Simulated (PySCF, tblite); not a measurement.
**C₅H₁₃AsSi: infrared bands, NMR shifts, electronic excitations and core binding energies in gas and solvents**

Aim: compute the infrared bands, NMR shifts, electronic excitations and core binding energies of C₅H₁₃AsSi (`[SiH3]C[C@@H]1CCC[AsH]1`), and see what a dielectric continuum does where one was used.

Computed with tblite 0.8.0 and PySCF 2.14.0, with density-fitted response routines of our own, on a single molecule, in the gas phase or a continuum. Atoms are numbered from 0 throughout.

## (1) Starting geometry

20 atoms, charge 0, multiplicity 1; geometry from: force field or distance geometry start.

Bonds of the start (Å): Si0–C1 1.85, C1–C2 1.48, C2–C3 1.54, C3–C4 1.53, C4–C5 1.53, C5–As6 1.98, As6–C2 2.00, Si0–H7 1.45, Si0–H8 1.47, Si0–H9 1.46, C1–H10 1.11, C1–H11 1.13, C2–H12 1.10, C3–H13 1.10, C3–H14 1.11, C4–H15 1.13, C4–H16 1.09, C5–H17 1.10, C5–H18 1.08, As6–H19 1.57.

## (2) Relaxing the molecule with GFN2-xTB

Job settings and geometry (Å):

```
{"job": {"kind": "relax", "xc": "GFN2-xTB", "basis": "xTB"}, "charge": 0, "multiplicity": 1}
Si     2.429100     0.695300     0.009000
C      1.588500    -0.867800     0.520000
C      0.111900    -0.846500     0.495800
C     -0.390700    -0.548700    -0.925600
C     -1.891500    -0.297500    -0.731500
C     -1.972200     1.110100    -0.131300
As    -0.641000     0.818900     1.310800
H      2.016400     1.109700    -1.318000
H      2.168800     1.773900     0.974700
H      3.875600     0.472700     0.020600
H      1.931600    -1.267100     1.495100
H      1.906300    -1.652800    -0.224900
H     -0.417600    -1.701100     0.943600
H     -0.193800    -1.383800    -1.611300
H      0.037800     0.424000    -1.232800
H     -2.225200    -1.024700     0.066000
H     -2.461800    -0.401300    -1.652100
H     -1.573700     1.765500    -0.924800
H     -2.950900     1.376000     0.249500
H     -1.352700     0.456200     2.664000
```

Command:

```console
> OMP_NUM_THREADS=1 python probes_run.py task.json out
```

This one command runs all jobs of the session in turn.

The program printed:

```text
step      E/eV     max force
  0    -581.83560    2.556
  1    -582.12783    1.888
  2    -582.32816    0.926
  3    -582.42862    0.844
  4    -582.50082    0.602
  5    -582.55448    0.732
  6    -582.61021    0.599
  7    -582.66555    0.575
  8    -582.71841    0.579
  9    -582.75897    0.474
 10    -582.78602    0.342
 11    -582.80924    0.371
 12    -582.83468    0.434
 13    -582.85652    0.408
 14    -582.87103    0.276
 15    -582.87977    0.224
 16    -582.88657    0.217
 17    -582.89363    0.187
 18    -582.90014    0.187
 19    -582.90514    0.157
 20    -582.90896    0.168
 21    -582.91221    0.164
 22    -582.91496    0.120
 23    -582.91721    0.102
 24    -582.91898    0.087
 25    -582.92022    0.068
 26    -582.92109    0.072
 27    -582.92182    0.073
 28    -582.92252    0.078
 29    -582.92325    0.079
 30    -582.92390    0.062
 31    -582.92447    0.063
 32    -582.92500    0.058
 33    -582.92550    0.053
 34    -582.92593    0.048
 35    -582.92627    0.037
 36    -582.92658    0.044
 37    -582.92689    0.038
 38    -582.92721    0.040
 39    -582.92751    0.044
 40    -582.92782    0.051
 41    -582.92820    0.061
 42    -582.92865    0.051
 43    -582.92918    0.051
 44    -582.92978    0.060
 45    -582.93052    0.077
 46    -582.93140    0.094
 47    -582.93234    0.074
 48    -582.93322    0.069
 49    -582.93404    0.068
 50    -582.93495    0.091
 51    -582.93597    0.096
 52    -582.93678    0.060
 53    -582.93724    0.038
 54    -582.93750    0.032
 55    -582.93771    0.039
 56    -582.93795    0.041
 57    -582.93821    0.047
 58    -582.93845    0.042
 59    -582.93864    0.029
 60    -582.93879    0.025
 61    -582.93892    0.023
 62    -582.93904    0.024
 63    -582.93916    0.026
 64    -582.93930    0.026
 65    -582.93946    0.027
 66    -582.93964    0.030
 67    -582.93985    0.033
 68    -582.94007    0.036
 69    -582.94028    0.033
 70    -582.94045    0.035
 71    -582.94064    0.036
 72    -582.94088    0.044
 73    -582.94120    0.049
 74    -582.94156    0.061
 75    -582.94192    0.054
 76    -582.94224    0.041
 77    -582.94249    0.038
 78    -582.94268    0.036
 79    -582.94284    0.030
 80    -582.94297    0.030
 81    -582.94309    0.033
 82    -582.94320    0.021
 83    -582.94328    0.021
 84    -582.94338    0.021
 85    -582.94346    0.026
 86    -582.94353    0.018
 87    -582.94358    0.017
 88    -582.94363    0.017
 89    -582.94370    0.033
 90    -582.94380    0.039
 91    -582.94388    0.026
 92    -582.94392    0.014
 93    -582.94395    0.011
 94    -582.94397    0.019
 95    -582.94401    0.024
 96    -582.94406    0.018
 97    -582.94410    0.020
 98    -582.94414    0.016
 99    -582.94417    0.019
100    -582.94421    0.018
101    -582.94423    0.009
```

Step by step: (not every step is listed)

```csv
step,energy from step 0 (eV),largest force (eV/Å)
0,0.0000,2.5564
1,-0.2922,1.8877
2,-0.4926,0.9259
3,-0.5930,0.8444
4,-0.6652,0.6021
5,-0.7189,0.7316
6,-0.7746,0.5995
7,-0.8300,0.5754
8,-0.8828,0.5791
16,-1.0510,0.2174
24,-1.0834,0.0872
32,-1.0894,0.0575
40,-1.0922,0.0507
48,-1.0976,0.0691
56,-1.1024,0.0414
64,-1.1037,0.0263
72,-1.1053,0.0438
80,-1.1074,0.0301
88,-1.1080,0.0173
96,-1.1085,0.0182
97,-1.1085,0.0198
98,-1.1085,0.0158
99,-1.1086,0.0192
100,-1.1086,0.0182
101,-1.1086,0.0088
```

Distances of close pairs at the start and the end, largest changes first:

```csv
bond,before (Å),after (Å),change (Å)
Si0–C1,1.847,1.904,+0.057
As6–H19,1.571,1.519,-0.052
C1–C2,1.477,1.528,+0.051
C4–H15,1.130,1.095,-0.035
C1–H11,1.128,1.095,-0.033
Si0–H7,1.450,1.469,+0.019
C3–H14,1.106,1.093,-0.014
C2–As6,2.001,2.014,+0.013
```

The next job starts from the end point, and lists it.

## (3) Vibrational analysis with GFN2-xTB

Job settings and geometry (Å):

```
{"job": {"kind": "ir", "xc": "GFN2-xTB", "basis": "xTB"}, "charge": 0, "multiplicity": 1}
Si     2.467495     0.819288    -0.070564
C      1.639782    -0.792312     0.513599
C      0.112005    -0.797039     0.547470
C     -0.507837    -0.748968    -0.851839
C     -1.918969    -0.185960    -0.748152
C     -1.814769     1.127246     0.015678
As    -0.676052     0.738238     1.586176
H      2.126011     1.133480    -1.464685
H      2.063292     1.936647     0.795181
H      3.917122     0.614363     0.006719
H      2.006147    -1.003521     1.523828
H      1.982321    -1.621988    -0.113973
H     -0.216714    -1.722167     1.041743
H     -0.512452    -1.741454    -1.310133
H      0.085125    -0.090034    -1.490440
H     -2.550008    -0.886284    -0.191733
H     -2.360987    -0.046597    -1.738456
H     -1.317759     1.883292    -0.600959
H     -2.792356     1.521540     0.301796
H     -1.736546    -0.127093     2.245706
```

The program printed:

```text
mode    cm-1     km/mol
  1     -25.7      0.08
  2      53.9      0.38
  3     126.0      0.07
  4     177.7      0.47
  5     240.2      0.38
  6     273.1      0.20
  7     340.1      6.81
  8     404.5      1.10
  9     490.8     29.80
 10     512.4     41.20
 11     540.3     18.85
 12     566.3     28.56
 13     580.6     63.69
 14     679.9     15.11
 15     720.9      6.33
 16     746.3     13.51
 17     776.8    121.10
 18     784.1    253.75
 19     792.7    116.51
 20     808.3    367.01
 21     824.1     25.46
 22     893.5     18.74
 23     930.1      5.40
 24     981.8      2.89
 25    1008.3      9.84
 26    1073.0      0.41
 27    1079.4      4.36
 28    1097.9      1.65
 29    1137.0      8.55
 30    1165.0     24.54
 31    1195.1      2.47
 32    1222.6      3.07
 33    1249.8      2.74
 34    1274.2      2.47
 35    1305.5      0.58
 36    1325.6      0.48
 37    1337.8      1.97
 38    1454.2      0.12
 39    1470.9      0.76
 40    1486.8      1.79
 41    1496.2      1.08
 42    1819.5    864.46
 43    2193.2    294.79
 44    2206.3    288.87
 45    2242.7    355.09
 46    2857.8     57.22
 47    2919.4     34.80
 48    2921.1     58.33
 49    2936.9     57.42
 50    2939.8     39.71
 51    2949.5     17.67
 52    2953.8    109.13
 53    2960.0     91.68
 54    2976.0     66.64
```

Which atoms move in the most intense modes:

```csv
cm⁻¹,km/mol,atoms
777,121.1,"H8 49 %, H9 27 %"
784,253.8,"H7 39 %, H8 31 %, H9 12 %"
793,116.5,"C1 23 %, H11 20 %, H10 13 %, H9 10 %"
808,367.0,"H7 38 %, H9 38 %"
1820,864.5,H19 99 %
2193,294.8,H8 96 %
2206,288.9,H7 96 %
2243,355.1,H9 96 %
```

## (4) Geometry optimisation at PBE0-D3(BJ)/def2-SVP

Job settings and geometry (Å):

```
{"job": {"xc": "PBE0", "basis": "def2-SVP", "d3": "d3bj", "grid": 1, "shake": 0.01, "kind": "geom"}, "charge": 0, "multiplicity": 1}
Si     2.487900     0.793730    -0.066380
C      1.634100    -0.796840     0.511440
C      0.091810    -0.799360     0.538820
C     -0.474610    -0.746710    -0.855370
C     -1.921780    -0.192640    -0.758700
C     -1.818680     1.132070     0.013290
As    -0.666470     0.736240     1.586420
H      2.141470     1.138930    -1.469740
H      2.061460     1.942050     0.814530
H      3.914430     0.611930     0.016740
H      1.997280    -1.006440     1.532650
H      1.988120    -1.621070    -0.107270
H     -0.245000    -1.711950     1.032150
H     -0.529140    -1.738690    -1.303130
H      0.080680    -0.100800    -1.490180
H     -2.550540    -0.872230    -0.184260
H     -2.359050    -0.035480    -1.740510
H     -1.327020     1.889130    -0.595130
H     -2.794500     1.513710     0.304090
H     -1.761480    -0.120190     2.250620
```

The program printed:

```text
step   0  E = -2722.58701756  max force = 0.050250
step   1  E = -2722.59346441  max force = 0.004607
step   2  E = -2722.59366847  max force = 0.000988
step   3  E = -2722.59369656  max force = 0.000477
step   4  E = -2722.59372098  max force = 0.000963
step   5  E = -2722.59375586  max force = 0.001387
step   6  E = -2722.59377468  max force = 0.001407
step   7  E = -2722.59380740  max force = 0.000888
step   8  E = -2722.59385377  max force = 0.000798
step   9  E = -2722.59387291  max force = 0.000683
step  10  E = -2722.59389802  max force = 0.000540
step  11  E = -2722.59390742  max force = 0.000522
step  12  E = -2722.59391341  max force = 0.000421
optimisation converged
```

It took 2.1 min on 1 thread of AMD EPYC 9R45, shared host; peak memory 0.84 GiB.

Along the way:

```csv
step,energy from step 0 (eV),largest force component (eV/Å)
0,0.0000,2.5840
1,-0.1754,0.2369
2,-0.1810,0.0508
3,-0.1817,0.0245
4,-0.1824,0.0495
5,-0.1834,0.0713
6,-0.1839,0.0724
7,-0.1848,0.0457
8,-0.1860,0.0410
9,-0.1865,0.0351
10,-0.1872,0.0278
11,-0.1875,0.0268
12,-0.1876,0.0216
```

Distances of close pairs at the start and the end, largest changes first:

```csv
bond,before (Å),after (Å),change (Å)
Si0–H9,1.440,1.495,+0.055
C3–H14,1.062,1.105,+0.043
C3–C4,1.553,1.523,-0.029
C2–C3,1.506,1.531,+0.025
C4–H16,1.086,1.103,+0.017
C1–H11,1.090,1.106,+0.016
C4–H15,1.090,1.104,+0.014
C3–H13,1.090,1.104,+0.014
```

The final coordinates are the input of the step that follows.

```csv
at the end point,value
point group (found at 0.08 Å tolerance),C1
"rotational constants (GHz, main isotopes)","2.078, 1.034, 0.849"
dipole moment (D),1.60
```

## (5) NMR shieldings: PBE0/pcSseg-1

Job settings and geometry (Å):

```
{"job": {"kind": "nmr", "xc": "PBE0", "basis": "pcSseg-1"}, "charge": 0, "multiplicity": 1}
Si     2.536257     0.689081    -0.210808
C      1.643663    -0.785715     0.576023
C      0.115184    -0.765008     0.528249
C     -0.487055    -0.607448    -0.870460
C     -1.933002    -0.142936    -0.751506
C     -1.943800     1.092784     0.141360
As    -0.702457     0.709423     1.640735
H      2.583968     0.571628    -1.701828
H      1.852612     1.976574     0.127358
H      3.944209     0.742712     0.288997
H      1.989187    -0.857523     1.621097
H      2.024076    -1.695630     0.075656
H     -0.265381    -1.698997     0.970705
H     -0.398021    -1.545502    -1.444977
H      0.080685     0.153421    -1.436586
H     -2.540374    -0.941006    -0.290080
H     -2.374342     0.062512    -1.741542
H     -1.541761     1.968115    -0.393910
H     -2.941353     1.362724     0.516456
H     -1.676628    -0.222663     2.362575
```

Method: GIAO PBE0/pcSseg-1 NMR shielding, non-relativistic, gas phase.

The program printed:

```text
coarse grid: 71784 points
cycle   1  E = -2722.7516670193  dE = -3.893e-01  |g| = 7.668e-01  |ddm| = 4.031e+00
cycle   2  E = -2722.7262331386  dE =  2.543e-02  |g| = 6.918e-01  |ddm| = 8.621e-01
cycle   3  E = -2722.7983719087  dE = -7.214e-02  |g| = 1.654e-01  |ddm| = 6.688e-01
cycle   4  E = -2722.8053080584  dE = -6.936e-03  |g| = 4.236e-02  |ddm| = 2.083e-01
cycle   5  E = -2722.8056997395  dE = -3.917e-04  |g| = 9.242e-03  |ddm| = 4.210e-02
cycle   6  E = -2722.8057206629  dE = -2.092e-05  |g| = 2.265e-03  |ddm| = 1.099e-02
cycle   7  E = -2722.8057217902  dE = -1.127e-06  |g| = 8.621e-04  |ddm| = 2.993e-03
final grid: 150880 points
cycle   8  E = -2722.8057788372  dE =  1.231e-07  |g| = 1.268e-03  |ddm| = 3.419e-03
cycle   9  E = -2722.8057782947  dE =  5.426e-07  |g| = 1.905e-03  |ddm| = 3.310e-03
cycle  10  E = -2722.8057792712  dE = -9.766e-07  |g| = 1.049e-04  |ddm| = 1.977e-03
cycle  11  E = -2722.8057792739  dE = -2.646e-09  |g| = 1.241e-05  |ddm| = 1.097e-04
cycle  12  E = -2722.8057792739  dE = -3.229e-11  |g| = 4.926e-06  |ddm| = 1.994e-05
converged SCF energy = -2722.8057792739

GIAO shielding tensors (ppm)
atom      isotropic    diamagn.    paramagn.     s11        s22        s33       span
  0 Si     426.732     878.332    -451.600    405.149    409.961    465.085     59.937
  1 C      172.235     247.999     -75.764    158.820    165.208    192.676     33.856
  2 C      149.452     246.100     -96.649    116.044    158.987    173.324     57.280
  3 C      144.331     247.945    -103.614    117.482    154.224    161.287     43.805
  4 C      147.744     247.430     -99.685    120.083    156.346    166.803     46.720
  5 C      157.288     249.208     -91.920    129.841    162.024    180.000     50.160
  6 As    1462.925    2874.729   -1411.804   1213.897   1565.103   1609.774    395.876
  7 H       27.448      28.511      -1.063     23.620     26.083     32.643      9.023
  8 H       27.246      28.362      -1.116     22.766     28.355     30.618      7.853
  9 H       27.560      27.589      -0.029     24.108     24.822     33.750      9.642
 10 H       29.985      29.605       0.381     24.269     28.294     37.394     13.125
 11 H       29.969      29.398       0.571     24.519     27.782     37.606     13.086
 12 H       28.459      32.347      -3.888     23.105     27.449     34.824     11.718
 13 H       29.320      30.984      -1.664     24.215     27.370     36.376     12.161
 14 H       30.232      32.209      -1.977     24.695     30.426     35.575     10.880
 15 H       29.806      30.615      -0.810     25.456     26.995     36.966     11.510
 16 H       29.105      28.982       0.123     23.354     26.345     37.617     14.263
 17 H       29.910      30.134      -0.224     24.919     27.378     37.434     12.516
 18 H       29.469      29.217       0.252     23.851     26.426     38.128     14.277
 19 H       27.963      30.795      -2.832     21.611     23.330     38.948     17.337
```

Wall time 22 s (1 thread of AMD EPYC 9R45, shared host); peak memory 1.1 GiB.

The references, computed at this level on geometries of the same kind, shield at (ppm): ¹H TMS 31.27, ¹³C TMS 184.4, ²⁹Si TMS 352.0, ⁷⁵As AsH3 1910. Their shielding less the atom's gives the shift. The references are single molecules in the gas phase. Shifts against hydride references such as AlH4− lie on their own scale. Atoms listed in one row are averaged.

```csv
atoms,environment,σ (ppm),δ (ppm)
C3,sp3 CH2 in a ring,144.3,40.1
C4,sp3 CH2 in a ring,147.7,36.7
C2,sp3 CH bonded to As,149.5,35.0
C5,sp3 CH2 bonded to As,157.3,27.1
C1,sp3 CH2 bonded to Si,172.2,12.2
"H7, H8, H9",hydrogen on a silicon bonded to C,27.42,3.85
H19,"hydrogen on an arsenic bonded to 2 C, in a 5-membered ring",27.96,3.30
H12,hydrogen on an sp3 CH bonded to As,28.46,2.81
H16,hydrogen on an sp3 CH2 in a ring,29.10,2.16
H13,hydrogen on an sp3 CH2 in a ring,29.32,1.95
H18,hydrogen on an sp3 CH2 bonded to As,29.47,1.80
H15,hydrogen on an sp3 CH2 in a ring,29.81,1.46
H17,hydrogen on an sp3 CH2 bonded to As,29.91,1.36
H11,hydrogen on an sp3 CH2 bonded to Si,29.97,1.30
H10,hydrogen on an sp3 CH2 bonded to Si,29.99,1.28
H14,hydrogen on an sp3 CH2 in a ring,30.23,1.04
Si0,"silicon bonded to C, 3 H",426.7,-74.7
As6,"arsenic bonded to 2 C, H, in a 5-membered ring",1463,447
```

The run also stored atomic charges by several schemes (e):

```csv
atoms,Mulliken,IAO,Hirshfeld,ESP fit
Si0,0.44,0.56,0.30,0.40
C1,-0.44,-0.53,-0.16,-0.66
C2,-0.42,-0.26,-0.07,0.40
C3,-0.18,-0.25,-0.07,-0.04
C4,-0.20,-0.25,-0.07,-0.25
C5,-0.36,-0.43,-0.12,-0.06
As6,0.11,0.30,0.16,-0.25
```

Mayer bond orders: Si0–C1 0.92, C1–C2 1.02, C2–C3 0.97, C3–C4 1.04, C4–C5 1.00, C5–As6 1.01, As6–C2 0.96.

Ring of atoms C2, C3, C4, C5, As6: NICS(0) -6.5, NICS(1) -4.4, NICS(1)zz -2.8 ppm (means of both faces).

[end of part 1 of 3]
